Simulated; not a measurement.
# 8 O2 in a periodic box: molecular dynamics, part 2 of 2

Aim: see how the packed molecules move, order and perhaps react. The start is relaxed first. Runs: 300 steps of 1.5 fs under a Langevin thermostat at 1000 K; 400 steps of 1 fs under a Nosé-Hoover thermostat at 1000 K. The molecules were packed at random to 1.131 g/cm³.

DFT LDA, plane waves, PAW, scalar-relativistic, collinear spin.

## 7. Positions and forces

Extended XYZ, with forces in eV/Å:

```xyz
16
Lattice="7.218 0.000 0.000 0.000 7.218 0.000 0.000 0.000 7.218" Properties=species:S:1:pos:R:3:forces:R:3 pbc="T T T" time_fs=75.0 T=765 dE=0.3007
O     1.079    4.732    1.756    0.049   -0.543   -0.639
O     1.158    3.959    0.825   -0.062    0.505    0.698
O     1.639    5.139    5.576   -0.400   -0.049   -0.466
O     0.773    4.953    4.753    0.399    0.067    0.401
O     2.423    1.205    4.993   -0.336   -0.288    0.382
O     3.099    1.815    4.222    0.246    0.381   -0.224
O     6.094    2.814    6.392   -0.769    1.637    1.588
O     6.477    2.015    5.628    0.813   -1.657   -1.588
O     5.258    0.048    2.826   -0.829    0.608   -0.510
O     4.333    0.628    2.288    0.944   -0.643    0.340
O     4.774    5.625    7.391    1.376    1.888    3.100
O     4.364    5.061    6.468   -1.398   -1.852   -3.088
O     1.868    0.073    0.485    2.196   -1.248   -1.033
O     0.929    0.611    0.924   -2.188    1.254    1.017
O     4.313    4.673    3.240    0.325   -1.070   -0.836
O     4.626    3.756    2.498   -0.365    1.011    0.858
16
Lattice="7.218 0.000 0.000 0.000 7.218 0.000 0.000 0.000 7.218" Properties=species:S:1:pos:R:3:forces:R:3 pbc="T T T" time_fs=150.0 T=1024 dE=0.1111
O     1.639    4.743    1.917    0.385    0.329    0.293
O     0.904    4.103    1.228   -0.355   -0.325   -0.289
O     0.932    4.806    5.720   -0.018    0.024    0.172
O     1.194    4.575    4.573    0.030   -0.013   -0.124
O     2.601    2.033    5.026   -0.221   -0.075    1.258
O     2.802    2.119    3.862    0.073   -0.033   -1.219
O     6.666    2.422    6.815   -0.282    0.501    0.738
O     6.941    1.776    5.856    0.229   -0.500   -0.742
O     4.927    0.150    2.845    0.046   -0.078    0.091
O     4.346    0.748    1.984   -0.002    0.056   -0.125
O     4.868    5.563    7.241   -1.161   -0.479   -0.179
O     3.753    5.110    7.052    1.164    0.450    0.172
O     2.004    0.105    0.500   -0.611    0.669    0.654
O     1.375    0.833    1.244    0.597   -0.671   -0.696
O     4.689    3.926    3.927    0.376   -0.119    1.207
O     4.430    4.142    2.792   -0.250    0.265   -1.212
16
Lattice="7.218 0.000 0.000 0.000 7.218 0.000 0.000 0.000 7.218" Properties=species:S:1:pos:R:3:forces:R:3 pbc="T T T" time_fs=225.0 T=688 dE=0.4258
O     1.773    4.890    1.921    0.096    0.421    0.093
O     1.441    3.774    1.652   -0.126   -0.450   -0.100
O     0.659    4.863    5.778   -1.685   -0.001    1.865
O     1.454    4.862    4.919    1.708   -0.008   -1.838
O     2.556    1.736    5.117    0.022    0.882    1.163
O     2.726    1.086    4.145    0.164   -0.828   -1.212
O     6.829    1.839    6.518   -0.183   -0.022    0.357
O     7.227    2.078    5.416   -0.073    0.087   -0.349
O     4.906    0.407    2.460    1.737   -0.154    1.472
O     4.050    0.490    1.660   -0.734    0.283   -1.085
O     4.647    6.065    6.679   -1.481   -1.250    1.302
O     3.862    5.425    7.387    1.516    1.152   -1.413
O     1.650    0.093   -0.096    0.119    0.042    0.581
O     1.937    0.408    1.037   -1.085   -0.137   -0.852
O     4.889    3.341    3.871   -0.365    0.229   -0.520
O     4.239    3.769    2.944    0.370   -0.245    0.538
16
Lattice="7.218 0.000 0.000 0.000 7.218 0.000 0.000 0.000 7.218" Properties=species:S:1:pos:R:3:forces:R:3 pbc="T T T" time_fs=300.0 T=943 dE=0.6503
O     1.405    4.966    2.157   -4.373    5.384    3.291
O     2.042    4.177    1.675    4.377   -5.425   -3.319
O     0.461    5.454    5.930    0.293   -0.385   -0.777
O     1.285    5.345    5.049   -0.505    0.067    0.557
O     2.501    1.473    5.530    0.174    0.241   -0.074
O     2.879    0.822    4.597    0.011   -0.185   -0.059
O     6.564    1.658    6.628    0.927    0.658   -1.742
O     7.130    2.053    5.608   -1.076   -0.623    1.740
O     5.592    0.607    2.624   -0.887   -0.403   -1.037
O     4.760    0.356    1.766    1.031    0.407    1.212
O     4.436    6.128    6.991   -0.004    0.923   -0.319
O     4.401    4.943    7.062   -0.036   -1.077    0.051
O     1.606   -0.112    0.074    0.329   -0.281   -0.366
O     1.327    0.376    1.122   -0.195    0.452    0.833
O     4.917    3.104    4.104   -0.859   -0.467   -1.145
O     4.220    2.727    3.174    0.793    0.713    1.153
16
Lattice="7.218 0.000 0.000 0.000 7.218 0.000 0.000 0.000 7.218" Properties=species:S:1:pos:R:3:forces:R:3 pbc="T T T" time_fs=375.0 T=1074 dE=0.4583
O     0.793    4.447    2.692    1.461   -0.128   -1.534
O     1.640    4.393    1.797   -1.505   -0.072    1.616
O    -0.076    5.622    6.126    1.286    0.125   -1.337
O     0.756    5.700    5.227   -1.250   -0.106    1.352
O     2.543    1.346    5.440    0.651   -1.079   -0.739
O     3.067    0.457    4.789   -0.595    0.994    0.740
O     7.335    1.562    6.614   -0.282    0.523   -0.409
O     7.091    2.494    5.884    0.093   -0.375    0.315
O     5.473    0.428    2.582   -0.615    0.745   -0.577
O     4.798    1.252    1.993    0.738   -0.945    0.422
O     4.912    5.673    7.833    0.226    0.613    0.381
O     4.560    4.693    7.258   -0.256   -0.645   -0.378
O     2.135   -0.545    0.674    3.397   -2.135   -1.678
O     1.255    0.075    1.081   -3.252    2.213    1.712
O     4.729    2.936    4.286    3.217   -0.237    2.561
O     3.830    3.008    3.566   -3.316    0.512   -2.447
16
Lattice="7.218 0.000 0.000 0.000 7.218 0.000 0.000 0.000 7.218" Properties=species:S:1:pos:R:3:forces:R:3 pbc="T T T" time_fs=450.0 T=949 dE=0.4951
O     0.018    4.042    3.009   -1.383   -0.097    0.893
O     0.999    4.105    2.357    1.337    0.091   -0.927
O    -0.070    6.052    6.305   -0.732    0.306    1.625
O     0.428    5.744    5.283    0.814   -0.487   -1.644
O     2.966    0.670    5.464    0.057   -0.132   -0.098
O     3.019   -0.147    4.583    0.007    0.097    0.071
O     7.700    1.318    6.389   -1.027    2.770   -0.190
O     7.265    2.480    6.287    0.976   -2.519    0.219
O     4.602    0.444    2.149    0.607   -1.244    0.354
O     4.547    1.617    2.006    0.004    1.373   -0.232
O     5.239    5.197    8.360   -0.680    0.360   -1.305
O     4.695    5.537    7.320    0.586   -0.444    1.335
O     2.421    0.172    1.299   -0.263   -0.050   -0.284
O     1.327   -0.184    1.630   -0.337   -0.090    0.090
O     4.353    3.089    4.267   -2.746    2.127   -1.635
O     3.448    3.767    3.702    2.778   -2.062    1.728
```

Reading of run 1. Against a set 1000 K the second half averages 949 K with a spread of 139 K (in equilibrium 16 atoms would scatter by about 204 K, over a far longer run). Over the second half O atoms stand 1.2 Å (root mean square) from where they began, and the farthest move is 2.4 Å.

## 8. Run 2

400 steps of 1 fs under a Nosé-Hoover thermostat at 1000 K, starting from the last frame of an earlier run, with new velocities.

input.yaml

```yaml
crystal:
  lattice:
    - [7.217652, 0.0, 0.0]
    - [0.0, 7.217652, 0.0]
    - [0.0, 0.0, 7.217652]
  atoms:
    - { symbol: O, position: [0.00249596, 0.56006732, 0.41691303], spin: 1.0 }
    - { symbol: O, position: [0.13840984, 0.5687565, 0.32650406], spin: 1.0 }
    - { symbol: O, position: [-0.00969251, 0.8385372, 0.87355203], spin: 1.0 }
    - { symbol: O, position: [0.05924355, 0.79582326, 0.73195101], spin: 1.0 }
    - { symbol: O, position: [0.4108947, 0.0927667, 0.75703304], spin: 1.0 }
    - { symbol: O, position: [0.41832772, -0.02036511, 0.63491994], spin: 1.0 }
    - { symbol: O, position: [1.06685758, 0.18266031, 0.88516813], spin: 1.0 }
    - { symbol: O, position: [1.0065971, 0.34356916, 0.87101737], spin: 1.0 }
    - { symbol: O, position: [0.63766447, 0.06150699, 0.29778609], spin: 1.0 }
    - { symbol: O, position: [0.62998465, 0.22408247, 0.27797865], spin: 1.0 }
    - { symbol: O, position: [0.72586071, 0.72005084, 1.15833101], spin: 1.0 }
    - { symbol: O, position: [0.65043912, 0.76714023, 1.01425329], spin: 1.0 }
    - { symbol: O, position: [0.33542853, 0.02386307, 0.1799177], spin: 1.0 }
    - { symbol: O, position: [0.18384731, -0.02552309, 0.22589697], spin: 1.0 }
    - { symbol: O, position: [0.60308867, 0.42795741, 0.59122914], spin: 1.0 }
    - { symbol: O, position: [0.47773323, 0.52194752, 0.51290441], spin: 1.0 }
magnetization:
  spin_polarized: true
basis:
  ecutwfc: 420.0
kpoints:
  mp_grid: { grid: [1, 1, 1] }
hamiltonian:
  xc: lda
scf:
  occupations: { method: fermi_dirac, width: 0.02 }
  lower_state_search: "off"
md:
  timestep: 1
  n_steps: 400
  ensemble: nvt_nose_hoover
  temperature: 1000.0
  initial_velocities: maxwell_boltzmann
  seed: 120138
  nose_hoover: { tau: 50.0, chain_length: 3 }
```

The run is started by

```bash
$ dft run input.yaml --threads 1 --pin off --max-ram 3072MiB --backend cpu --events-out ev --progress --plain --runs-dir out
```

What it wrote, cut to the lines that bear on the results:

```text
Warning: md: disabling space-group detection — thermal motion breaks the input geometry's symmetry, so no spatial operation reduces the k-mesh or symmetrises the density; time reversal is kept, so that k and −k are solved as one point where they differ and the mesh holds both, and exact [...]
Warning: RAYON_NUM_THREADS=1 ignored (pool sized by the plan → 1); use --threads N
[...]
Pseudopotentials: kind: paw
Pseudopotential: O, paw, valence charge 6, recommended cutoff 420 eV (normal), O.paw
Functional definition: SPW92
[...]
Crystal: 16 atoms, lattice volume = 376.000 Å³
[...]
md step     4: t =     4.00 fs  T =   957.8 K  F+E_penalty+E_count = -8837.71005154 eV  E_kin = 1.857015 eV  conserved = -8835.85328984 eV  (9 SCF iters)
[...]
md step     6: t =     6.00 fs  T =   963.8 K  F+E_penalty+E_count = -8837.72292427 eV  E_kin = 1.868740 eV  conserved = -8835.85490339 eV  (9 SCF iters)
md step     7: t =     7.00 fs  T =   958.6 K  F+E_penalty+E_count = -8837.71259409 eV  E_kin = 1.858704 eV  conserved = -8835.85492623 eV  (9 SCF iters)
md step     8: t =     8.00 fs  T =   946.7 K  F+E_penalty+E_count = -8837.68862224 eV  E_kin = 1.835526 eV  conserved = -8835.85450999 eV  (9 SCF iters)
```

## 9. The log goes on: dynamics from the last frame of the run before

Output, continued, cut to the lines that bear on the results:

```text
md step     9: t =     9.00 fs  T =   931.3 K  F+E_penalty+E_count = -8837.65790644 eV  E_kin = 1.805775 eV  conserved = -8835.85399660 eV  (9 SCF iters)
[...]
md step    25: t =    25.00 fs  T =   908.7 K  F+E_penalty+E_count = -8837.58645630 eV  E_kin = 1.761908 eV  conserved = -8835.85279439 eV  (9 SCF iters)
[...]
  atom   4  O     -1.24093446    -1.92482471     0.22087739
  atom   5  O     -0.49650561    -0.35159747     0.07437726
  atom   6  O      0.75916195     0.25929295    -0.49265756
  atom   7  O     -2.64345797    -1.30297976     0.27633957
  atom   8  O      2.63175298     1.29019691    -0.12152732
[...]
--- MD trajectory: 400 steps, t = 0.0 → 400.0 fs ---
  final state: T = 1318.6 K   F+E_penalty+E_count = -8837.61941843 eV   E_kin = 2.556694 eV
  conserved energy: peak-to-peak 7.010e-3 eV (4.381e-4 eV/atom) over 400.0 fs
```

Wall time 24 min (1 thread of Arm Neoverse V1, shared host); peak memory 0.41 GiB.

## 10. The trajectory

The trajectory, every 21 steps (energies from step 0); msd is the mean square displacement from the start, the centre of mass held:

```csv
time (fs),T (K),potential energy change (meV/atom),conserved energy change (meV/atom),msd O (Å²)
0.0,1000,0.0,0.00,0.000
21.0,917,11.2,0.01,0.049
42.0,1051,-0.1,0.02,0.194
63.0,1073,3.8,0.03,0.447
84.0,1025,18.7,0.05,0.781
105.0,1048,32.9,0.09,1.145
126.0,1274,31.9,0.14,1.491
147.0,1613,11.5,0.17,1.847
168.0,1297,37.6,0.16,2.226
189.0,1129,30.3,0.10,2.461
210.0,1093,6.7,0.07,2.544
231.0,996,-0.7,0.05,2.600
252.0,863,7.1,0.04,2.662
273.0,800,14.6,0.05,2.718
294.0,943,3.5,0.06,2.771
315.0,984,8.1,0.08,2.865
336.0,911,27.7,0.12,3.044
357.0,1111,18.7,0.17,3.306
378.0,1328,8.5,0.21,3.665
399.0,1330,9.9,0.22,4.102
400.0,1319,10.9,0.26,4.124
```

time (fs), T (K) and a bar:
```
      0.0       1000 ########
     17.0        892 ####
     35.0        980 #######
     52.0       1080 ###########
     70.0       1063 ###########
     87.0        973 #######
    104.0       1065 ###########
    122.0       1192 ################
    139.0       1496 ############################
    157.0       1559 ##############################
    174.0       1204 ################
    191.0       1084 ###########
    209.0       1107 ############
    226.0        992 ########
    243.0        905 ####
    261.0        830 ##
    278.0        790 
    296.0        932 ######
    313.0        981 #######
    330.0        888 ####
    348.0        976 #######
    365.0       1243 ##################
    383.0       1324 #####################
    400.0       1319 #####################
```

Pair distribution over the second half of the run:

```csv
r (Å),g O–O
0.68,0.00
0.84,0.00
1.00,0.00
1.16,6.34
1.32,2.28
1.48,0.00
1.64,0.00
1.80,0.00
1.96,0.00
2.12,0.01
2.28,0.25
2.44,0.45
2.60,0.75
2.76,0.99
2.92,1.18
3.08,1.27
3.24,1.34
3.40,1.34
3.56,1.26
```

First peaks of g(r) (not always the tallest), and, where a minimum follows, the mean number of second-named atoms round a first-named one up to the next minimum:

```csv
pair,peak (Å),height,minimum (Å),neighbours
O–O,1.24,6.6,1.40,1.0
```

## 11. Positions and forces

Positions (Å) and forces (eV/Å):

```xyz
16
Lattice="7.218 0.000 0.000 0.000 7.218 0.000 0.000 0.000 7.218" Properties=species:S:1:pos:R:3:forces:R:3 pbc="T T T" time_fs=67.0 T=1024 dE=0.1812
O     0.078    4.041    2.836   -2.733   -0.824    0.612
O     1.194    4.313    2.649    3.045    0.761   -0.541
O    -0.194    6.239    6.147   -0.551    0.982   -0.272
O     0.312    5.166    6.167    0.463   -0.599    0.005
O     3.181    0.331    5.383   -0.222   -0.246   -0.078
O     2.380   -0.516    5.081    0.292    0.246    0.052
O     7.923    1.778    6.232    0.710   -1.401    0.305
O     7.407    2.816    6.000   -0.730    0.976   -0.366
O     4.286    0.702    1.653   -2.562   -2.225   -1.708
O     5.072    1.373    2.172    2.567    2.186    1.680
O     5.789    5.318    8.429   -1.497   -0.697   -1.026
O     4.929    4.874    7.680    1.019    0.542    0.951
O     1.514   -0.105    0.902   -3.226   -0.539    1.499
O     0.370   -0.298    1.393    3.603    0.828   -1.233
O     4.944    3.792    3.693   -2.708    0.616    0.731
O     3.773    4.078    3.993    2.531   -0.608   -0.611
16
Lattice="7.218 0.000 0.000 0.000 7.218 0.000 0.000 0.000 7.218" Properties=species:S:1:pos:R:3:forces:R:3 pbc="T T T" time_fs=133.0 T=1457 dE=0.3012
O     0.640    3.824    2.848   -0.383   -0.329   -0.056
O     1.514    4.637    2.896    0.366    0.370    0.033
O    -0.330    5.728    5.444   -0.001   -0.247    0.518
O    -0.154    5.296    6.560   -0.095   -0.055   -0.898
O     3.279   -0.370    5.162   -0.269    0.013    0.129
O     2.188   -0.565    5.635    0.387    0.053   -0.154
O     8.246    2.145    6.071    3.490   -2.558    2.496
O     7.444    2.733    5.503   -3.503    2.533   -2.513
O     4.619    1.155    1.317   -0.677    0.026   -1.030
O     5.277    1.119    2.301   -0.306    0.468    1.443
O     5.340    5.078    8.409   -0.194   -0.315   -0.478
O     4.957    3.967    8.137    0.134    0.370    0.022
O     0.702   -0.096    0.688   -2.103    0.967    2.829
O    -0.131    0.165    1.604    3.236   -1.182   -2.974
O     5.048    4.694    3.469    0.133    0.082    0.242
O     4.318    4.393    4.366   -0.215   -0.195    0.392
16
Lattice="7.218 0.000 0.000 0.000 7.218 0.000 0.000 0.000 7.218" Properties=species:S:1:pos:R:3:forces:R:3 pbc="T T T" time_fs=200.0 T=1108 dE=0.2793
O     1.591    3.722    2.811    0.319    2.249    0.603
O     1.740    4.901    3.152   -0.201   -2.301   -0.825
O    -0.087    5.062    4.917   -0.967   -0.076    2.276
O    -0.668    4.954    6.002    1.474    0.323   -1.745
O     3.002   -0.879    5.090   -0.378    0.357    0.176
O     2.462   -0.519    6.096   -0.257    0.113    0.365
O     8.444    2.613    5.774    1.895    0.685    1.763
O     7.629    2.308    4.996   -1.879   -0.801   -1.739
O     5.025    1.152    1.589   -1.786    0.391    1.516
O     4.131    1.438    2.389    1.610   -0.616   -1.456
O     4.197    4.442    7.994   -1.097    1.013   -0.644
O     4.996    3.719    8.476    1.114   -0.736    0.582
O     0.838    0.618    0.832   -0.257   -0.037    0.573
O     0.355    0.513    1.935    0.387    0.023   -0.529
O     4.582    5.380    3.829   -0.061    3.363   -3.433
O     4.719    4.481    4.528    0.084   -3.949    2.517
16
Lattice="7.218 0.000 0.000 0.000 7.218 0.000 0.000 0.000 7.218" Properties=species:S:1:pos:R:3:forces:R:3 pbc="T T T" time_fs=267.0 T=758 dE=0.3062
O     2.324    3.746    2.712   -1.483    2.118    0.271
O     1.965    4.907    2.948    0.461   -2.316   -0.553
O     0.590    5.067    5.302   -1.247   -0.255    0.342
O    -0.492    4.860    5.811    0.651    0.078   -0.332
O     2.243   -0.520    5.490    0.455    0.396   -0.222
O     2.463   -0.452    6.666    0.083   -0.047    0.237
O     8.586    2.661    5.432   -0.944   -1.551   -0.931
O     7.931    1.814    4.826    1.015    1.326    0.957
O     4.573    0.685    2.520   -2.350    1.764   -1.656
O     3.696    1.337    1.903    2.413   -1.767    1.662
O     3.743    3.860    7.830   -0.818   -0.623   -0.743
O     4.636    4.510    8.260    0.945    0.617    0.310
O     0.902    1.197    1.099   -0.386    1.722   -3.821
O     0.999    0.740    2.153    0.314   -1.696    3.838
O     4.515    5.292    3.555    0.756    2.435   -0.537
O     4.285    4.200    3.904    0.133   -2.201    1.179
16
Lattice="7.218 0.000 0.000 0.000 7.218 0.000 0.000 0.000 7.218" Properties=species:S:1:pos:R:3:forces:R:3 pbc="T T T" time_fs=333.0 T=898 dE=0.4426
O     1.843    3.595    2.416    0.297    1.109    0.294
O     1.863    4.803    2.441    0.006   -0.382    0.077
O     0.439    5.204    5.612    0.988    0.540   -0.230
O    -0.584    4.646    5.830   -0.939   -0.558    0.261
O     2.409    0.241    6.219    0.241   -0.154   -0.004
O     2.489   -0.494    7.161   -0.312    0.091    0.181
O     8.922    2.253    5.148   -2.686   -1.770   -1.784
O     8.048    1.520    4.612    2.392    2.303    1.660
O     3.567    0.702    3.016    1.899    0.106   -2.726
O     4.056    0.786    1.867   -1.165   -0.188    3.025
O     3.992    3.672    7.407    0.024    0.142    0.020
O     3.856    4.858    7.569    0.323   -0.596    0.021
O     0.897    1.725    1.496   -2.435    2.247   -3.004
O     1.430    0.970    2.183    1.445   -2.896    2.276
O     5.047    5.279    3.588   -0.413   -1.256    0.252
O     4.684    4.143    3.843    0.333    1.263   -0.318
16
Lattice="7.218 0.000 0.000 0.000 7.218 0.000 0.000 0.000 7.218" Properties=species:S:1:pos:R:3:forces:R:3 pbc="T T T" time_fs=400.0 T=1319 dE=0.1741
O     1.436    4.098    2.485   -0.795   -3.106    1.367
O     1.690    5.131    2.024    0.729    3.026   -1.312
O     0.183    5.276    5.925    1.676    2.032   -0.140
O    -0.531    4.355    6.023   -1.241   -1.925    0.221
O     3.185    0.509    7.426   -0.496   -0.352    0.074
O     2.242   -0.227    7.611    0.759    0.259   -0.493
O     9.001    2.301    4.485   -2.643   -1.303    0.276
O     7.881    1.760    4.565    2.632    1.290   -0.121
O     3.701    0.710    3.220   -0.003    0.019   -0.021
O     4.581    0.055    2.732   -0.106    0.191   -0.084
O     4.439    3.644    6.813   -1.988    0.905   -0.113
O     3.382    4.263    6.686    1.700   -1.015    0.204
O    -0.003    1.550    1.147    0.949   -0.482    0.806
O     0.865    1.109    1.882   -1.183    0.712   -0.586
O     5.739    5.245    3.627   -1.691   -3.713    0.440
O     5.166    4.123    3.760    1.701    3.459   -0.519
```

Reading of run 2. Against a set 1000 K the second half averages 1012 K with a spread of 169 K (in equilibrium 16 atoms would scatter by about 211 K, over a far longer run). The conserved energy strays from its start by at most 0.40 meV/atom, 0.3 % of the mean kinetic energy, so a step of 1 fs is short enough over this time. Over the second half O atoms stand 1.7 Å (root mean square) from where they began, and the farthest move is 3.1 Å.

## 12. Outcome

What follows sums up all 2 parts.

| quantity | value |
| --- | --- |
| relaxation of the start | 4 moves, 0.742 eV lower |
| run 1: length | 300 steps of 1.5 fs |
| run 1: temperature, first and last step | 938 and 949 K |
| run 1: temperature, second half | mean 949 K, from 633 to 1430 K |
| run 1: potential energy, second half | +30 meV/atom from this run's first step |
| run 1: mean square displacement, second half | O 1.4 Å² |
| run 2: length | 400 steps of 1 fs |
| run 2: temperature, first and last step | 1000 and 1319 K |
| run 2: temperature, second half | mean 1012 K, from 758 to 1362 K |
| run 2: potential energy, second half | +12 meV/atom from this run's first step |
| run 2: largest change of the conserved energy | 0.40 meV/atom |
| run 2: mean square displacement, second half | O 3.0 Å² |

Mean temperatures of the second halves: 949 K, 1012 K. In the last run: over the second half O atoms stand 1.7 Å (root mean square) from where they began, and the farthest move is 3.1 Å. 400 fs on 16 atoms is far too short and small for converged averages.
